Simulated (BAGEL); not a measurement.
# singlet C2H5BN+: a chain of runs

We compute the energy (singlet C2H5BN+, HF/cc-pVDZ), then the energy (doublet C2H5BN, NEVPT2(3,3)/cc-pVDZ), then the energy (doublet C2H5BN, CASPT2(3,3)/cc-pVDZ) of C2H5BN. 

Program for the calculation: BAGEL 1.2.2.

4 further runs of the same task are left out: 4 set aside as unsound or not needed.

### 1 The system as given

C2H5BN+: 9 atoms, total charge +1, spin state singlet. SMILES of the parent species: `B[N]C=C`. One bond was lengthened or shortened from a relaxed shape. That shape belongs to the parent species and isn't relaxed for this state.

Bond lengths: B1–N2 1.342 Å, N2–C3 1.284 Å, C3–C4 1.392 Å, B1–H5 1.202 Å, B1–H6 1.202 Å, C3–H7 1.093 Å, C4–H8 1.244 Å, C4–H9 1.083 Å. Angles: B1–N2–C3 179.9°, N2–C3–C4 123.6°, N2–B1–H5 119.4°, N2–B1–H6 119.4°, N2–C3–H7 118.2°, C4–C3–H7 118.1°, C3–C4–H8 120.6°, C3–C4–H9 120.2°, H5–B1–H6 121.3°, H8–C4–H9 119.2°.

### 2 The energy at HF/cc-pVDZ (density fitting with svp-jkfit) (run 1)

input.json reads:

```json
{ "bagel" : [

{
  "title" : "molecule",
  "basis" : "cc-pvdz.json",
  "df_basis" : "svp-jkfit",
  "angstrom" : true,
  "geometry" : [
    { "atom" : "B", "xyz" : [      -0.902030,       1.832662,      -0.108615 ] },
    { "atom" : "N", "xyz" : [      -0.523830,       0.545562,      -0.104415 ] },
    { "atom" : "C", "xyz" : [      -0.163630,      -0.686538,      -0.100315 ] },
    { "atom" : "C", "xyz" : [       1.123570,      -1.112738,       0.214085 ] },
    { "atom" : "H", "xyz" : [      -1.338330,       2.321862,       0.898585 ] },
    { "atom" : "H", "xyz" : [      -0.796330,       2.474762,      -1.118915 ] },
    { "atom" : "H", "xyz" : [      -0.908830,      -1.443938,      -0.357815 ] },
    { "atom" : "H", "xyz" : [       1.410600,      -2.323300,       0.200400 ] },
    { "atom" : "H", "xyz" : [       1.887970,      -0.391638,       0.474085 ] }
  ]
},

{ "title" : "hf", "charge" : 1 },

{ "title" : "print", "file" : "orbitals.molden", "orbitals" : true }

]}
```

The basis set cc-pVDZ is read from a file made from the Basis Set Exchange's data (not shown).

Launch:

```sh
$ BAGEL_NUM_THREADS=1 BAGEL input.json > input.out
```

Log:

```text
* using 1 threads per process

  ===============================================================
  ===============================================================

  *** Geometry ***

  { "atom" : "B", "xyz" : [     -1.704590,      3.463229,     -0.205253 ] },
  { "atom" : "N", "xyz" : [     -0.989895,      1.030963,     -0.197316 ] },
  { "atom" : "C", "xyz" : [     -0.309216,     -1.297369,     -0.189568 ] },
  { "atom" : "C", "xyz" : [      2.123240,     -2.102770,      0.404562 ] },
  { "atom" : "H", "xyz" : [     -2.529077,      4.387683,      1.698080 ] },
  { "atom" : "H", "xyz" : [     -1.504846,      4.676622,     -2.114443 ] },
  { "atom" : "H", "xyz" : [     -1.717440,     -2.728647,     -0.676172 ] },
  { "atom" : "H", "xyz" : [      2.665648,     -4.390401,      0.378701 ] },
  { "atom" : "H", "xyz" : [      3.567746,     -0.740089,      0.895891 ] },

  Number of auxiliary basis functions:      392

  Since a DF basis is specified, we compute 2- and 3-index integrals:
    o Being stored without compression. Storage requirement is 0.021 GB

  Number of basis functions:       81
  Number of electrons      :       29

    * METHOD: MOLECULE                             0.16

  *** RHF ***

  === Nuclear Repulsion ===
    96.5463384540

      * DIIS with orbital gradients will be used.

  === RHF iteration (cc-pvdz.json) ===
      0       -157.27096527          0.01610801           0.03
      1       -157.37072058          0.01168732           0.03
      2       -157.42483218          0.00255597           0.03
      3       -157.42999025          0.00069129           0.03
      4       -157.43049756          0.00034735           0.03
      5       -157.43063130          0.00008139           0.03
      6       -157.43063741          0.00002141           0.03
      7       -157.43063787          0.00000945           0.03
      8       -157.43063799          0.00000447           0.03
      9       -157.43063801          0.00000137           0.03
     10       -157.43063802          0.00000054           0.03
     11       -157.43063802          0.00000026           0.03
     12       -157.43063802          0.00000010           0.03
     13       -157.43063802          0.00000004           0.03
     14       -157.43063802          0.00000002           0.03
     15       -157.43063802          0.00000001           0.03
    * SCF iteration converged.

    * Permanent dipole moment:
           (   -1.029113,     1.052046,    -0.197771) a.u.

    * METHOD: HF                                   0.55

    * METHOD: PRINT                                0.03

  ===============================================================
```

Wall time 1.1 s (1 thread of AMD EPYC 7R43 (Zen 3), shared host); peak memory 0.14 GiB.

### 3 Doublet neutral C2H5BN: a single-point energy at NEVPT2(3,3)/cc-pVDZ (density fitting with svp-jkfit) (run 2)

input.json reads:

```json
{ "bagel": [

{
  "title": "molecule",
  "basis": "cc-pvdz.json",
  "df_basis": "svp-jkfit",
  "angstrom": true,
  "geometry": [
    { "atom": "B", "xyz": [   -0.902030,    1.832662,   -0.108615 ] },
    { "atom": "N", "xyz": [   -0.523830,    0.545562,   -0.104415 ] },
    { "atom": "C", "xyz": [   -0.163630,   -0.686538,   -0.100315 ] },
    { "atom": "C", "xyz": [    1.123570,   -1.112738,    0.214085 ] },
    { "atom": "H", "xyz": [   -1.338330,    2.321862,    0.898585 ] },
    { "atom": "H", "xyz": [   -0.796330,    2.474762,   -1.118915 ] },
    { "atom": "H", "xyz": [   -0.908830,   -1.443938,   -0.357815 ] },
    { "atom": "H", "xyz": [    1.410600,   -2.323300,    0.200400 ] },
    { "atom": "H", "xyz": [    1.887970,   -0.391638,    0.474085 ] }
  ]
},
{ "title": "hf", "charge": 1 },
{ "title": "casscf", "nstate": 1, "nact": 3, "nclosed": 13, "nspin": 1, "active": [10, 15, 18], "maxiter": 200, "natocc": true },
{
  "title": "nevpt2",
  "nstate": 1,
  "nact": 3,
  "nclosed": 13,
  "nspin": 1,
  "active": [10, 15, 18],
  "maxiter": 200,
  "natocc": true,
  "ncore": 4
},
{ "title": "print", "file": "orbitals.molden", "orbitals": true }

]}
```

The basis set cc-pVDZ is read from a file made from the Basis Set Exchange's data (not shown).

Launch:

```sh
$ BAGEL_NUM_THREADS=1 BAGEL input.json > input.out
```

Log:

```text
* using 1 threads per process

  ===============================================================
  ===============================================================

  *** Geometry ***

  { "atom" : "B", "xyz" : [     -1.704590,      3.463229,     -0.205253 ] },
  { "atom" : "N", "xyz" : [     -0.989895,      1.030963,     -0.197316 ] },
  { "atom" : "C", "xyz" : [     -0.309216,     -1.297369,     -0.189568 ] },
  { "atom" : "C", "xyz" : [      2.123240,     -2.102770,      0.404562 ] },
  { "atom" : "H", "xyz" : [     -2.529077,      4.387683,      1.698080 ] },
  { "atom" : "H", "xyz" : [     -1.504846,      4.676622,     -2.114443 ] },
  { "atom" : "H", "xyz" : [     -1.717440,     -2.728647,     -0.676172 ] },
  { "atom" : "H", "xyz" : [      2.665648,     -4.390401,      0.378701 ] },
  { "atom" : "H", "xyz" : [      3.567746,     -0.740089,      0.895891 ] },

  Number of auxiliary basis functions:      392

  Since a DF basis is specified, we compute 2- and 3-index integrals:
    o Being stored without compression. Storage requirement is 0.021 GB

  Number of basis functions:       81
  Number of electrons      :       29

    * METHOD: MOLECULE                             0.16

  *** RHF ***

  === Nuclear Repulsion ===
    96.5463384540

      * DIIS with orbital gradients will be used.

  === RHF iteration (cc-pvdz.json) ===
      0       -157.27096527          0.01610801           0.03
      1       -157.37072058          0.01168732           0.03
      2       -157.42483218          0.00255597           0.03
      3       -157.42999025          0.00069129           0.03
      4       -157.43049756          0.00034735           0.03
      5       -157.43063130          0.00008139           0.03
      6       -157.43063741          0.00002141           0.03
      7       -157.43063787          0.00000945           0.03
      8       -157.43063799          0.00000447           0.03
      9       -157.43063801          0.00000137           0.03
     10       -157.43063802          0.00000054           0.03
     11       -157.43063802          0.00000026           0.03
     12       -157.43063802          0.00000010           0.03
     13       -157.43063802          0.00000004           0.03
     14       -157.43063802          0.00000002           0.03
     15       -157.43063802          0.00000001           0.03
    * SCF iteration converged.

    * Permanent dipole moment:
           (   -1.029113,     1.052046,    -0.197771) a.u.

    * METHOD: HF                                   0.61

  ---------------------------
      CASSCF calculation
  ---------------------------

    ==== Active orbitals : =====
         Orbital 10
         Orbital 15
         Orbital 18
    ============================

    * nstate   :      1
    * nclosed  :     13
    * nact     :      3
    * nvirt    :     65
  === CASSCF iteration (cc-pvdz.json) ===

    * Using the second-order algorithm

      0  0      -157.68459583     1.86e-02      0.02

      1  0      -157.72776993     1.15e-03      0.24

      2  0      -157.74005059     1.29e-03      0.22

      3  0      -157.74748634     4.75e-04      0.18

      4  0      -157.74825927     9.19e-05      0.16

      5  0      -157.74826983     1.45e-05      0.18

      6  0      -157.74826998     1.75e-06      0.21

      7  0      -157.74826999     2.12e-07      0.18

      8  0      -157.74826999     2.81e-08      0.16

      9  0      -157.74826999     4.57e-09      0.14

    * Second-order optimization converged. *

     guess   0:   closed 1..                  open .1.

  === FCI iteration ===

      0  0      -157.72694991     5.66e-02      0.00
      1  0      -157.74821319     2.05e-03      0.00
      2  0      -157.74826833     3.79e-04      0.00
      3  0      -157.74826999     1.35e-08      0.00
      4  0      -157.74826999     6.98e-10      0.00
      5  0 *    -157.74826999     1.57e-11      0.00

     * ci vector, state   0, <S^2> = 0.7500
       2a.    -0.9917572800
       .a2    -0.1185781570

    * METHOD: CASSCF                               1.76

    * freezing 4 orbitals

  === DF-NEVPT2 calculation ===

    * 3-index integral transformation done
    * assembly done

      NEVPT2 correlation energy:   -0.4868354285      0.15

          (+0)     -0.3728240336
          (+0)'    -0.0236736360
          (+1)     -0.0217341307
          (+1)'    -0.0007691939
          (+2)     -0.0002791647
          (-1)     -0.0496775505
          (-1)'    -0.0053489940
          (-2)     -0.0125287250

      NEVPT2 total energy:       -158.2351054154

    * METHOD: NEVPT2                               0.22

    * METHOD: PRINT                                0.03

  ===============================================================
```

It took 3.3 s on 1 thread of AMD EPYC 7R43 (Zen 3), shared host; peak memory 0.14 GiB.

### 4 Doublet neutral C2H5BN: a single-point energy at CASPT2(3,3)/cc-pVDZ (density fitting with svp-jkfit) (run 3)

caspt2.json reads:

```json
{ "bagel" : [

{
  "title" : "molecule",
  "basis" : "cc-pvdz.json",
  "df_basis" : "svp-jkfit",
  "angstrom" : "true",
  "geometry" : [
    { "atom" : "B", "xyz" : [      -0.902030,       1.832662,      -0.108615 ] },
    { "atom" : "N", "xyz" : [      -0.523830,       0.545562,      -0.104415 ] },
    { "atom" : "C", "xyz" : [      -0.163630,      -0.686538,      -0.100315 ] },
    { "atom" : "C", "xyz" : [       1.123570,      -1.112738,       0.214085 ] },
    { "atom" : "H", "xyz" : [      -1.338330,       2.321862,       0.898585 ] },
    { "atom" : "H", "xyz" : [      -0.796330,       2.474762,      -1.118915 ] },
    { "atom" : "H", "xyz" : [      -0.908830,      -1.443938,      -0.357815 ] },
    { "atom" : "H", "xyz" : [       1.410600,      -2.323300,       0.200400 ] },
    { "atom" : "H", "xyz" : [       1.887970,      -0.391638,       0.474085 ] }
  ]
},

{ "title" : "hf", "charge" : 1 },

{
  "title" : "casscf",
  "nstate" : 1,
  "nact" : 3,
  "nclosed" : 13,
  "charge" : 0,
  "nspin" : 1,
  "active" : [10, 15, 18],
  "maxiter" : 200,
  "natocc" : "true"
},

{ "title" : "print", "file" : "orbitals.molden", "orbitals" : "true" },

{ "title" : "smith", "method" : "caspt2", "ms" : "true", "xms" : "true", "sssr" : "true", "shift" : 0.2, "shift_imag" : "true", "ncore" : 4 }

]}
```

The basis set cc-pVDZ is read from a file made from the Basis Set Exchange's data (not shown).

Launch:

```sh
$ BAGEL_NUM_THREADS=1 BAGEL caspt2.json > caspt2.out
```

Log:

```text
* using 1 threads per process

  ===============================================================
  ===============================================================

  *** Geometry ***

  { "atom" : "B", "xyz" : [     -1.704590,      3.463229,     -0.205253 ] },
  { "atom" : "N", "xyz" : [     -0.989895,      1.030963,     -0.197316 ] },
  { "atom" : "C", "xyz" : [     -0.309216,     -1.297369,     -0.189568 ] },
  { "atom" : "C", "xyz" : [      2.123240,     -2.102770,      0.404562 ] },
  { "atom" : "H", "xyz" : [     -2.529077,      4.387683,      1.698080 ] },
  { "atom" : "H", "xyz" : [     -1.504846,      4.676622,     -2.114443 ] },
  { "atom" : "H", "xyz" : [     -1.717440,     -2.728647,     -0.676172 ] },
  { "atom" : "H", "xyz" : [      2.665648,     -4.390401,      0.378701 ] },
  { "atom" : "H", "xyz" : [      3.567746,     -0.740089,      0.895891 ] },

  Number of auxiliary basis functions:      392

  Since a DF basis is specified, we compute 2- and 3-index integrals:
    o Being stored without compression. Storage requirement is 0.021 GB

  Number of basis functions:       81
  Number of electrons      :       29

    * METHOD: MOLECULE                             0.16

  *** RHF ***

  === Nuclear Repulsion ===
    96.5463384540

      * DIIS with orbital gradients will be used.

  === RHF iteration (cc-pvdz.json) ===
      0       -157.27096527          0.01610801           0.03
      1       -157.37072058          0.01168732           0.03
      2       -157.42483218          0.00255597           0.03
      3       -157.42999025          0.00069129           0.03
      4       -157.43049756          0.00034735           0.03
      5       -157.43063130          0.00008139           0.03
      6       -157.43063741          0.00002141           0.03
      7       -157.43063787          0.00000945           0.03
      8       -157.43063799          0.00000447           0.03
      9       -157.43063801          0.00000137           0.03
     10       -157.43063802          0.00000054           0.03
     11       -157.43063802          0.00000026           0.03
     12       -157.43063802          0.00000010           0.03
     13       -157.43063802          0.00000004           0.03
     14       -157.43063802          0.00000002           0.03
     15       -157.43063802          0.00000001           0.03
    * SCF iteration converged.

    * Permanent dipole moment:
           (   -1.029113,     1.052046,    -0.197771) a.u.

    * METHOD: HF                                   0.63

  ---------------------------
      CASSCF calculation
  ---------------------------

    ==== Active orbitals : =====
         Orbital 10
         Orbital 15
         Orbital 18
    ============================

    * nstate   :      1
    * nclosed  :     13
    * nact     :      3
    * nvirt    :     65
  === CASSCF iteration (cc-pvdz.json) ===

    * Using the second-order algorithm

      0  0      -157.68459583     1.86e-02      0.03

      1  0      -157.72776993     1.15e-03      0.24

      2  0      -157.74005059     1.29e-03      0.22

      3  0      -157.74748634     4.75e-04      0.18

      4  0      -157.74825927     9.19e-05      0.17

      5  0      -157.74826983     1.45e-05      0.19

      6  0      -157.74826998     1.75e-06      0.21

      7  0      -157.74826999     2.12e-07      0.19

      8  0      -157.74826999     2.81e-08      0.17

      9  0      -157.74826999     4.57e-09      0.16

    * Second-order optimization converged. *

     guess   0:   closed 1..                  open .1.

  === FCI iteration ===

      0  0      -157.72694991     5.66e-02      0.00
      1  0      -157.74821319     2.05e-03      0.00
      2  0      -157.74826833     3.79e-04      0.00
      3  0      -157.74826999     1.35e-08      0.00
      4  0      -157.74826999     6.98e-10      0.00
      5  0 *    -157.74826999     1.57e-11      0.00

     * ci vector, state   0, <S^2> = 0.7500
       2a.    -0.9917572800
       .a2    -0.1185781570

    * METHOD: CASSCF                               1.84

    * METHOD: PRINT                                0.02

  === SMITH program ===

    * freezing 4 orbitals

    * Approximate memory requirement for SMITH calulation per MPI process:
      o Storage requirement for T-amplitude, lambda, and residual is 0.02 GB
      o Storage requirement for MO integrals is 0.01 GB
    * Calculating and saving rdm4f

    * Zeroth order energy : state  0       -1.3410742593

    * CASPT2 iteration is performed using orthogonal basis

      -------------------------------------------  CASPT2 iteration  ---------------------------------------------------
       #      aibj      arbs      arbi      airj      risj      airs      arst      rist         Etot      error   time
      ------------------------------------------------------------------------------------------------------------------

       0  -0.37203  -0.01533  -0.05354  -0.02460  -0.00043  -0.02236  -0.00499  -0.00076   -0.4940478  0.0016932   0.08
       1  -0.37224  -0.01540  -0.05365  -0.02474  -0.00046  -0.02277  -0.00513  -0.00081   -0.4951987  0.0002721   0.06
       2  -0.37225  -0.01540  -0.05365  -0.02475  -0.00046  -0.02279  -0.00513  -0.00081   -0.4952351  0.0000522   0.06
       3  -0.37225  -0.01540  -0.05365  -0.02474  -0.00046  -0.02279  -0.00513  -0.00081   -0.4952362  0.0000111   0.06
       4  -0.37225  -0.01540  -0.05365  -0.02474  -0.00046  -0.02279  -0.00513  -0.00081   -0.4952363  0.0000024   0.07
       5  -0.37225  -0.01540  -0.05365  -0.02474  -0.00046  -0.02279  -0.00513  -0.00081   -0.4952363  0.0000005   0.07

      ------------------------------------------------------------------------------------------------------------------

    * CASPT2 energy : state  0     -158.2472440523
        w/o shift correction       -158.2435062502
        reference weight              0.8410550474

    * METHOD: SMITH                                0.55

  ===============================================================
```

Wall time 3.6 s (1 thread of AMD EPYC 7R43 (Zen 3), shared host); peak memory 0.16 GiB.

### 5 What came out

| quantity | value |
| --- | --- |
| run 1, HF/cc-pVDZ: total energy | -157.43064 Eh |
| run 1, HF/cc-pVDZ: HOMO energy | -17.39 eV |
| run 1, HF/cc-pVDZ: LUMO energy | -6.85 eV |
| run 1, HF/cc-pVDZ: HOMO–LUMO gap | 10.54 eV |
| doublet neutral C2H5BN, run 2: total energy | -158.23511 Eh |
| doublet neutral C2H5BN, run 3: total energy | -158.24724 Eh |
